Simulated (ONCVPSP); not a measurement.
# Pseudopotential generation for Cm: ONCV, PBE

Do these settings give a usable potential? It is generated, then checked for transferability, scattering, ghosts and hardness.

The numbers are computed with ONCVPSP 4.0.1 (PBE, scalar-relativistic, spin-unpolarised reference atom).

## 1. Settings

The settings as typed:

```json
{
  "element": "curium (Cm, Z = 96)",
  "type": "optimised norm-conserving Vanderbilt (ONCV)",
  "frozen core": "[Xe] 4f14 5d10 6s2",
  "valence charge": "16",
  "reference configuration": "5f6 6p6 6d2 7s2",
  "partial waves": "7s: rc 3.15 bohr, ncon 3, nbas 7, qcut 2.2 1/bohr, 2 projectors, debl 3.2 Ha; 6p: rc 2.70 bohr, ncon 5, nbas 8, qcut 6.5 1/bohr, 2 projectors, debl 3.4 Ha; 6d: rc 3.10 bohr, ncon 4, nbas 8, qcut 4.6 1/bohr, 3 projectors, debl 0.8 Ha; 5f: rc 1.70 bohr, ncon 4, nbas 9, qcut 8.5 1/bohr, 3 projectors, debl 2.7 Ha",
  "local potential": "polynomial inside 1.40 bohr (lpopt 5, dvloc0 0 Ha)",
  "core correction": "not asked for"
}
```

The nodes and maxima of the atom's own shells, from an earlier all-electron run, set the scale for the radii.

All-electron outer shells of the reference configuration (PBE, scalar-relativistic, ld1.x):

```json
{"shell": "6s", "level (eV)": "-59.31", "outermost node (bohr)": "0.71", "outermost maximum (bohr)": "1.22"}
{"shell": "6p", "level (eV)": "-28.36", "outermost node (bohr)": "0.81", "outermost maximum (bohr)": "1.47"}
{"shell": "5f", "level (eV)": "-10.59", "outermost node (bohr)": "0.40", "outermost maximum (bohr)": "0.90"}
{"shell": "7s", "level (eV)": "-4.94", "outermost node (bohr)": "1.58", "outermost maximum (bohr)": "3.15"}
{"shell": "6d", "level (eV)": "-2.87", "outermost node (bohr)": "0.97", "outermost maximum (bohr)": "2.14"}
{"shell": "7p", "level (eV)": "-1.19", "outermost node (bohr)": "2.01", "outermost maximum (bohr)": "4.59"}
```

## 2. The generation run

Cm.dat reads:

```
# ATOM AND REFERENCE CONFIGURATION
# atsym  z   nc   nv     iexc    psfile
  Cm 96.00   14    4        4      upf
#
#   n    l    f
    1    0    2.00
    2    0    2.00
    2    1    6.00
    3    0    2.00
    3    1    6.00
    3    2   10.00
    4    0    2.00
    4    1    6.00
    4    2   10.00
    4    3   14.00
    5    0    2.00
    5    1    6.00
    5    2   10.00
    6    0    2.00
    5    3    6.00
    6    1    6.00
    6    2    2.00
    7    0    2.00
#
# PSEUDOPOTENTIAL AND OPTIMIZATION
# lmax
    3
#
#   l,   rc,      ep,       ncon, nbas, qcut
    0    3.15    0.00    3    7    2.20
    1    2.70    0.00    5    8    6.50
    2    3.10    0.00    4    8    4.60
    3    1.70    0.00    4    9    8.50
#
# LOCAL POTENTIAL
# lloc, lpopt,  rc(5),   dvloc0
    4    5    1.40    0.00
#
# VANDERBILT-KLEINMAN-BYLANDER PROJECTORs
# l, nproj, debl
    0    2    3.20
    1    2    3.40
    2    3    0.80
    3    3    2.70
#
# MODEL CORE CHARGE
# icmod, fcfact, rcfact
    0    0.00    0.00
#
# LOG DERIVATIVE ANALYSIS
# epsh1, epsh2, depsh
   -3.00    5.00    0.02
#
# OUTPUT GRID
# rlmax, drl
    6.00    0.01
#
# TEST CONFIGURATIONS
# ncnf
    4
# nvcnf
#   n    l    f
    4
    5    3    7.00
    6    1    6.00
    6    2    1.00
    7    0    2.00
#
    4
    5    3    7.00
    6    1    6.00
    6    2    1.00
    7    0    1.00
#
    4
    5    3    7.00
    6    1    6.00
    6    2    1.00
    7    0    0.00
#
    5
    5    3    7.00
    6    1    6.00
    6    2    1.00
    7    0    0.00
    7    1    2.00
#
```

Run with:

```bash
oncvpsp.x < Cm.dat > Cm.out
```

Output in Cm.out (without the consistency checks and plot data):

```text
ONCVPSP  (Optimized Norm-Conservinng Vanderbilt PSeudopotential)
scalar-relativistic version 4.0.1

#   n    l    f        energy (Ha)
    1    0    2.00    -4.7403252E+03
    2    0    2.00    -9.0128631E+02
    2    1    6.00    -7.3607619E+02
    3    0    2.00    -2.3092240E+02
    3    1    6.00    -1.8557067E+02
    3    2   10.00    -1.4903530E+02
    4    0    2.00    -6.0555914E+01
    4    1    6.00    -4.5782046E+01
    4    2   10.00    -3.1886603E+01
    4    3   14.00    -1.7485294E+01
    5    0    2.00    -1.3952198E+01
    5    1    6.00    -9.2863059E+00
    5    2   10.00    -4.6293301E+00
    6    0    2.00    -2.1797671E+00
    5    3    6.00    -3.8929766E-01
    6    1    6.00    -1.0422230E+00
    6    2    2.00    -1.0565058E-01
    7    0    2.00    -1.8172450E-01

Reference configufation results
  iterations    26
  all-electron total energy (Ha)   -3.12254246D+04

Begin loop to  construct optimized pseudo wave functions
and semi-local pseudopoentials for all angular momenta

   Wellstate for l =  0  n = 10
     eigenvalue =   3.0183
     asymptotic potential =   3.5183
     half-point radius =  5.1121

Calculating optimized projector #   1

 for l=   0

    Fraction of norm inside rc  0.375516
    Optimizing pswf for qcut=   2.20 a_B^-1,  ecut=   2.42 Ha
    Residual kinetic energy error=  3.81D-04 Ha

    Energy error per electron        Cutoff
         Ha          eV             Ha
         0.01000     0.27211        1.31
         0.00100     0.02721        2.21
         0.00010     0.00272        6.21
         0.00001     0.00027       14.45

Calculating optimized projector #   2

 for l=   0

    Fraction of norm inside rc  0.196363
    Optimizing pswf for qcut=   2.20 a_B^-1,  ecut=   2.42 Ha
    Residual kinetic energy error=  3.61D-01 Ha

    Energy error per electron        Cutoff
         Ha          eV             Ha
         0.01000     0.27211       16.95
         0.00100     0.02721       26.36
         0.00010     0.00272       53.03

   Wellstate for l =  1  n =  9
     eigenvalue =   2.3578
     asymptotic potential =   2.8578
     half-point radius =  4.7844

Calculating optimized projector #   1

 for l=   1

    Fraction of norm inside rc  0.954589
    Optimizing pswf for qcut=   6.50 a_B^-1,  ecut=  21.14 Ha
    Residual kinetic energy error=  5.07D-08 Ha

    Energy error per electron        Cutoff
         Ha          eV             Ha
         0.01000     0.27211        7.05
         0.00100     0.02721       12.34
         0.00010     0.00272       15.31
         0.00001     0.00027       17.39

Calculating optimized projector #   2

 for l=   1

    Fraction of norm inside rc  0.171710
    Optimizing pswf for qcut=   6.50 a_B^-1,  ecut=  21.14 Ha
    Residual kinetic energy error=  1.35D-07 Ha

    Energy error per electron        Cutoff
         Ha          eV             Ha
         0.01000     0.27211        8.35
         0.00100     0.02721       13.58
         0.00010     0.00272       16.27
         0.00001     0.00027       18.27

   Wellstate for l =  2  n =  8
     eigenvalue =   0.6943
     asymptotic potential =   1.1943
     half-point radius =  7.6179

   Wellstate for l =  2  n =  8
     eigenvalue =   1.4943
     asymptotic potential =   1.9943
     half-point radius =  5.0640

Calculating optimized projector #   1

 for l=   2

    Fraction of norm inside rc  0.648883
    Optimizing pswf for qcut=   4.60 a_B^-1,  ecut=  10.58 Ha
    Residual kinetic energy error=  1.50D-07 Ha

    Energy error per electron        Cutoff
         Ha          eV             Ha
         0.01000     0.27211        4.50
         0.00100     0.02721        6.21
         0.00010     0.00272        7.64
         0.00001     0.00027        8.76

Calculating optimized projector #   2

 for l=   2

    Fraction of norm inside rc  0.127103
    Optimizing pswf for qcut=   4.60 a_B^-1,  ecut=  10.58 Ha
    Residual kinetic energy error=  1.75D-07 Ha

    Energy error per electron        Cutoff
         Ha          eV             Ha
         0.01000     0.27211        4.53
         0.00100     0.02721        6.24
         0.00010     0.00272        7.68
         0.00001     0.00027        8.78

Calculating optimized projector #   3

 for l=   2

    Fraction of norm inside rc  0.270106
    Optimizing pswf for qcut=   4.60 a_B^-1,  ecut=  10.58 Ha
    Residual kinetic energy error=  9.26D-06 Ha

    Energy error per electron        Cutoff
         Ha          eV             Ha
         0.01000     0.27211        5.56
         0.00100     0.02721        7.34
         0.00010     0.00272        8.81
         0.00001     0.00027       10.12

   Wellstate for l =  3  n =  7
     eigenvalue =   2.3107
     asymptotic potential =   2.8107
     half-point radius =  3.6351

   Wellstate for l =  3  n =  8
     eigenvalue =   5.0107
     asymptotic potential =   5.5107
     half-point radius =  3.2954

Calculating optimized projector #   1

 for l=   3

    Fraction of norm inside rc  0.858519
    Optimizing pswf for qcut=   8.49 a_B^-1,  ecut=  36.05 Ha
    Residual kinetic energy error=  4.49D-04 Ha

    Energy error per electron        Cutoff
         Ha          eV             Ha
         0.01000     0.27211       29.78
         0.00100     0.02721       34.42
         0.00010     0.00272       84.55
         0.00001     0.00027      125.62

Calculating optimized projector #   2

 for l=   3

    Fraction of norm inside rc  0.110407
    Optimizing pswf for qcut=   8.49 a_B^-1,  ecut=  36.05 Ha
    Residual kinetic energy error=  1.20D-03 Ha

    Energy error per electron        Cutoff
         Ha          eV             Ha
         0.01000     0.27211       30.67
         0.00100     0.02721       37.19
         0.00010     0.00272      101.08
         0.00001     0.00027      147.73

Calculating optimized projector #   3

 for l=   3

    Fraction of norm inside rc  0.134722
    Optimizing pswf for qcut=   8.49 a_B^-1,  ecut=  36.05 Ha
    Residual kinetic energy error=  6.45D-03 Ha

    Energy error per electron        Cutoff
         Ha          eV             Ha
         0.01000     0.27211       34.78
         0.00100     0.02721       47.76
         0.00010     0.00272       83.14
         0.00001     0.00027      143.96

Construct Vanderbilt / Kleinmman-Bylander projectors

B matrix Hermiticity error, ll=   0
   1   2    1.3044E-04

  Orthonormal projector coefficients  1.1801E+01  1.6334E+00

B matrix Hermiticity error, ll=   1
   1   2    3.5777E-04

  Orthonormal projector coefficients  8.6604E+00  1.1555E+00

B matrix Hermiticity error, ll=   2
   1   2   -4.3071E-05
   1   3   -1.0224E-04
   2   3   -4.4461E-05

  Orthonormal projector coefficients  5.6890E+00  7.3839E-01  5.0532E-02

B matrix Hermiticity error, ll=   3
   1   2   -4.8887E-04
   1   3    8.1034E-04
   2   3    2.8099E-04

  Orthonormal projector coefficients -1.1022E+01 -4.8305E+00 -2.1186E+00

Pseudoatom total energy  -70.753327

Diagnostic tests using Vanderbilt-Kleinman-Bylander pseudopotentials
  1 or more projectors used as specified by nproj input data

   l    rcore       rmatch      e in        delta e   norm test  slope test

   0   3.1608498   3.2568200  -0.1817245   0.0000128   1.0000481   1.0008374
   0   3.1608498   3.2568200   3.0182755   0.0008018   1.0002472   1.0002472

   1   2.7055549   2.7877014  -1.0422230   0.0000001   1.0000833   1.0000812
   1   2.7055549   2.7877014   2.3577770   0.0000026   1.0002245   1.0002245

   2   3.1046304   3.1988937  -0.1056506   0.0000002   1.0000425   1.0000474
   2   3.1046304   3.1988937   0.6943494   0.0000042   1.0001411   1.0001411
   2   3.1046304   3.1988937   1.4943494   0.0000151   1.0001577   1.0001577

   3   1.7069148   1.7587404  -0.3892977  -0.0000043   1.0002262   1.0002318
   3   1.7069148   1.7587404   2.3107024   0.0000814   1.0003877   1.0003877
   3   1.7069148   1.7587404   5.0107024   0.0000890   1.0005076   1.0005076

 Testing for bound ghosts
   n   l    E NL Schr. Eq   E Basis Diag.   E Cutoff

       0                       -3.600936     18.68  WARNING - GHOST(-)
   1   0       -0.181712       -0.180913     18.68

   2   1       -1.042223       -1.042222     41.66

   3   2       -0.105650       -0.105069     45.97

   4   3       -0.389302       -0.389025    209.90

 Testing for highly-localized positive-energy ghosts
       l    <radius>/rc     E Basis Diag.   E Cutoff

       1        0.494095        4.113753     41.66  WARNING - GHOST(+)

       2        0.932835        5.965684     45.97  WARNING - GHOST(+)

Test configuration 0

   n   l     f        eae           eps        diff
   1   0  2.0000-4740.32524813
   2   0  2.0000 -901.28630742
   2   1  6.0000 -736.07618682
   3   0  2.0000 -230.92239639
   3   1  6.0000 -185.57067240
   3   2 10.0000 -149.03530446
   4   0  2.0000  -60.55591359
   4   1  6.0000  -45.78204552
   4   2 10.0000  -31.88660286
   4   3 14.0000  -17.48529398
   5   0  2.0000  -13.95219824
   5   1  6.0000   -9.28630587
   5   2 10.0000   -4.62933008
   6   0  2.0000   -2.17976713
   5   3  6.0000   -0.38929766   -0.38930197   -4.31D-06
   6   1  6.0000   -1.04222303   -1.04222291    1.24D-07
   6   2  2.0000   -0.10565058   -0.10565042    1.55D-07
   7   0  2.0000   -0.18172450   -0.18171168    1.28D-05

    Total energies and differences
      AE_ref= -3.12254246D+04  AE_tst= -3.12254246D+04  dif=  0.00D+00
      PS_ref= -7.07533268D+01  PS_tst= -7.07533268D+01  dif= -1.42D-14
      PSP excitation error=  1.42D-14

Test configuration 1

psatom: WARNING lschvkbb convergence error n,l,iter=   1   0  31
ea(ii),et,emin,emax -1.747427E-01 -1.922169E-01 -1.922169E-01 -1.922169E-01
run_config: WARNING for fully non-local PS atom, stg. 1
 WARNING no output for configuration 2

Test configuration 2

   n   l     f        eae           eps        diff
   1   0  2.0000-4740.38169311
   2   0  2.0000 -901.33230017
   2   1  6.0000 -736.12279464
   3   0  2.0000 -230.95495246
   3   1  6.0000 -185.60323064
   3   2 10.0000 -149.06846491
   4   0  2.0000  -60.59098764
   4   1  6.0000  -45.81767896
   4   2 10.0000  -31.92229946
   4   3 14.0000  -17.51950372
   5   0  2.0000  -13.99198447
   5   1  6.0000   -9.33104959
   5   2 10.0000   -4.68413929
   6   0  2.0000   -2.29636862
   5   3  7.0000   -0.48560175   -0.48366447    1.94D-03
   6   1  6.0000   -1.18986085   -1.18328307    6.58D-03
   6   2  1.0000   -0.28776700   -0.28660629    1.16D-03
   7   0  1.0000   -0.36333840   -0.36677637   -3.44D-03

    Total energies and differences
      AE_ref= -3.12254246D+04  AE_tst= -3.12253936D+04  dif=  3.10D-02
      PS_ref= -7.07533268D+01  PS_tst= -7.07182955D+01  dif=  3.50D-02
      PSP excitation error= -4.05D-03

Test configuration 3

   n   l     f        eae           eps        diff
   1   0  2.0000-4740.65808961
   2   0  2.0000 -901.60723908
   2   1  6.0000 -736.39774501
   3   0  2.0000 -231.22917734
   3   1  6.0000 -185.87745222
   3   2 10.0000 -149.34267322
   4   0  2.0000  -60.86531688
   4   1  6.0000  -46.09200579
   4   2 10.0000  -32.19659781
   4   3 14.0000  -17.79373307
   5   0  2.0000  -14.26617465
   5   1  6.0000   -9.60530148
   5   2 10.0000   -4.95844782
   6   0  2.0000   -2.57127841
   5   3  7.0000   -0.75912381   -0.75421960    4.90D-03
   6   1  6.0000   -1.46269050   -1.45516507    7.53D-03
   6   2  1.0000   -0.53375787   -0.53290350    8.54D-04

    Total energies and differences
      AE_ref= -3.12254246D+04  AE_tst= -3.12249220D+04  dif=  5.03D-01
      PS_ref= -7.07533268D+01  PS_tst= -7.02422557D+01  dif=  5.11D-01
      PSP excitation error= -8.53D-03

Test configuration 4

   n   l     f        eae           eps        diff
   1   0  2.0000-4740.25608130
   2   0  2.0000 -901.20655808
   2   1  6.0000 -735.99700593
   3   0  2.0000 -230.82917783
   3   1  6.0000 -185.47745087
   3   2 10.0000 -148.94269403
   4   0  2.0000  -60.46537242
   4   1  6.0000  -45.69206933
   4   2 10.0000  -31.79668959
   4   3 14.0000  -17.39387414
   5   0  2.0000  -13.86651501
   5   1  6.0000   -9.20561184
   5   2 10.0000   -4.55878034
   6   0  2.0000   -2.17214525
   5   3  7.0000   -0.36023624   -0.35544713    4.79D-03
   6   1  6.0000   -1.06435057   -1.05715299    7.20D-03
   6   2  1.0000   -0.15615132   -0.15590911    2.42D-04
   7   1  2.0000   -0.08776862   -0.08772251    4.61D-05

    Total energies and differences
      AE_ref= -3.12254246D+04  AE_tst= -3.12253863D+04  dif=  3.82D-02
      PS_ref= -7.07533268D+01  PS_tst= -7.07063962D+01  dif=  4.69D-02
      PSP excitation error= -8.69D-03
```

It took 7.8 s on 1 thread, shared host.

All-electron and pseudo partial waves u(r) = r·R(r), from the program's wave files:

| r (bohr) | 5f AE | 5f PS |
| --- | --- | --- |
| 0.158 | -0.4299 | 0.0048 |
| 0.315 | -0.3245 | 0.0638 |
| 0.473 | 0.2869 | 0.2521 |
| 0.630 | 0.7484 | 0.5651 |
| 0.788 | 0.9592 | 0.8904 |
| 0.945 | 0.9934 | 1.0776 |
| 1.102 | 0.9363 | 1.0746 |
| 1.260 | 0.8400 | 0.9347 |
| 1.418 | 0.7332 | 0.7619 |
| 1.575 | 0.6302 | 0.6317 |
| 1.732 | 0.5364 | 0.5363 |
| 1.890 | 0.4535 | 0.4534 |
| 2.047 | 0.3827 | 0.3826 |
| 2.205 | 0.3221 | 0.3221 |
| 2.362 | 0.2715 | 0.2714 |
| 2.520 | 0.2287 | 0.2286 |
| 2.678 | 0.1929 | 0.1929 |
| 2.835 | 0.1631 | 0.1631 |
| 2.992 | 0.1382 | 0.1381 |
| 3.150 | 0.1171 | 0.1171 |
| 3.308 | 0.0994 | 0.0994 |
| 3.465 | 0.0846 | 0.0846 |
| 3.622 | 0.0721 | 0.0721 |
| 3.780 | 0.0614 | 0.0614 |
| 3.938 | 0.0524 | 0.0524 |
| 4.095 | 0.0448 | 0.0448 |

## 3. The configuration tests of the same run

1 test gave no usable energy difference (5f7 6p6 6d1 7s2).

The tests as a table, with energies relative to 5f6 6p6 6d2 7s2.

```tsv
valence configuration	charge	ΔE all-electron (eV)	error AE − PS (meV)
5f7 6p6 6d1 7s1	+1	0.843	-110
5f7 6p6 6d1 7s0	+2	13.675	-232
5f7 6p6 6d1 7s0 7p2	0	1.041	-236
```

## 4. Scattering by logarithmic derivatives

Taken from the files of the generation run. The phase is arctan(r·R′/R) of the radial function R, unwrapped, with energies in Ha. A pole is an energy at which the radial function vanishes at the test radius. The pseudo phase is shifted by a multiple of π to meet the all-electron one at the reference energy. Levels narrower than the energy grid can be missing from the poles. The last column is the largest difference on the grid between −0.5 and +0.5 Ha.

| channel | radius (bohr) | reference (Ha) | poles AE | poles PS | window around the reference with phases within 0.05 rad (Ha) | largest difference near zero (rad) |
| --- | --- | --- | --- | --- | --- | --- |
| s | 3.20 | -0.18 | -2.17, 0.69, 4.05 | 0.61, 2.29, 4.09 | -2.1 to 1.0 | 0.011 |
| p | 2.74 | -1.04 | -0.90, 2.62 | -0.90, 2.62, 4.10 | below 3.8 | 0.008 |
| d | 3.14 | -0.11 | 0.23, 2.82 | 0.23, 2.81 | below 4.2 | 0.000 |
| f | 1.73 | -0.39 | 0.13 | 0.13 | the whole range | 0.000 |

Phases (rad) along the scan:

| E (Ha) | s AE | s PS | f AE | f PS |
| --- | --- | --- | --- | --- |
| -2.98 | 1.408 | -1.732 | 1.249 | 1.249 |
| -2.54 | 1.385 | -1.751 | 1.205 | 1.205 |
| -2.10 | -1.742 | -1.778 | 1.137 | 1.137 |
| -1.66 | -1.810 | -1.821 | 1.011 | 1.011 |
| -1.22 | -1.890 | -1.900 | 0.697 | 0.697 |
| -0.78 | -2.095 | -2.108 | -0.374 | -0.374 |
| -0.34 | -3.276 | -3.283 | -1.282 | -1.282 |
| 0.10 | -4.451 | -4.457 | -1.558 | -1.558 |
| 0.54 | -4.671 | -4.689 | -1.699 | -1.699 |
| 0.98 | -4.785 | -4.830 | -1.811 | -1.811 |
| 1.42 | -4.921 | -5.107 | -1.938 | -1.938 |
| 1.86 | -5.405 | -7.119 | -2.124 | -2.124 |
| 2.30 | -7.339 | -7.863 | -2.472 | -2.471 |
| 2.74 | -7.670 | -10.803 | -3.138 | -3.138 |
| 3.18 | -7.766 | -10.906 | -3.823 | -3.823 |
| 3.62 | -7.817 | -10.956 | -4.181 | -4.181 |
| 4.06 | -7.855 | -10.993 | -4.360 | -4.360 |
| 4.50 | -7.891 | -11.032 | -4.464 | -4.464 |
| 4.94 | -7.934 | -11.100 | -4.532 | -4.532 |

## 5. Plane-wave cutoff and ghosts

Read off the output, the cutoffs (Ha) at which the residual kinetic energy of the hardest occupied pseudo-wave falls to 1 and 0.1 mHa per electron: 34 Ha and 85 Ha.

The program's own ghost test: GHOST(-) flagged for s at -98.0 eV; GHOST(+) flagged for p at 111.9 eV, d at 162.3 eV.

Cutoff (Ha) at which the first wave of each channel reaches a given error (Ha per electron):

| error | s | p | d | f |
| --- | --- | --- | --- | --- |
| 1.0e-02 | 1.3 | 7.0 | 4.5 | 29.8 |
| 3.2e-03 | 1.7 | 10.4 | 5.3 | 32.1 |
| 1.0e-03 | 2.2 | 12.3 | 6.2 | 34.4 |
| 3.2e-04 | 2.9 | 13.8 | 6.9 | 40.5 |
| 1.0e-04 | 6.2 | 15.3 | 7.6 | 84.6 |
| 3.2e-05 | 11.8 | 16.3 | 8.3 | 115.9 |
| 1.0e-05 | 14.4 | 17.4 | 8.8 | 125.6 |

## 6. What came out

| quantity | value |
| --- | --- |
| cutoffs for 1 and 0.1 mHa per electron, occupied waves | 34 Ha and 85 Ha |
| bound ghosts | s at -97.99 eV |
| GHOST(+) flags | p at 112 eV, d at 162 eV |
| largest test error (AE − PS) | -236 meV, for 5f7 6p6 6d1 7s0 7p2 (1 test unsolved) |
| largest phase difference near zero energy, channels read | 0.011 rad |

What this shows: It has a bound ghost (s), a state that the atom doesn't have, and that rules the file out. The worst unpolarised test, 5f7 6p6 6d1 7s0 7p2, is off by 236 meV on 1.0 eV; by total energies transferability rates as poor. Of the tests 1 gave no usable energy difference, which is a warning in itself. By its cutoff, 34 Ha for the looser tolerance, it is of middling hardness. At the looser tolerance the 5f wave is the slowest; 6p needs 12 Ha. Near zero energy the phases of the channels with partial waves agree within 0.011 rad. The program also flags highly localised states, GHOST(+) (p, d). All of this concerns the isolated atom, not yet a solid.
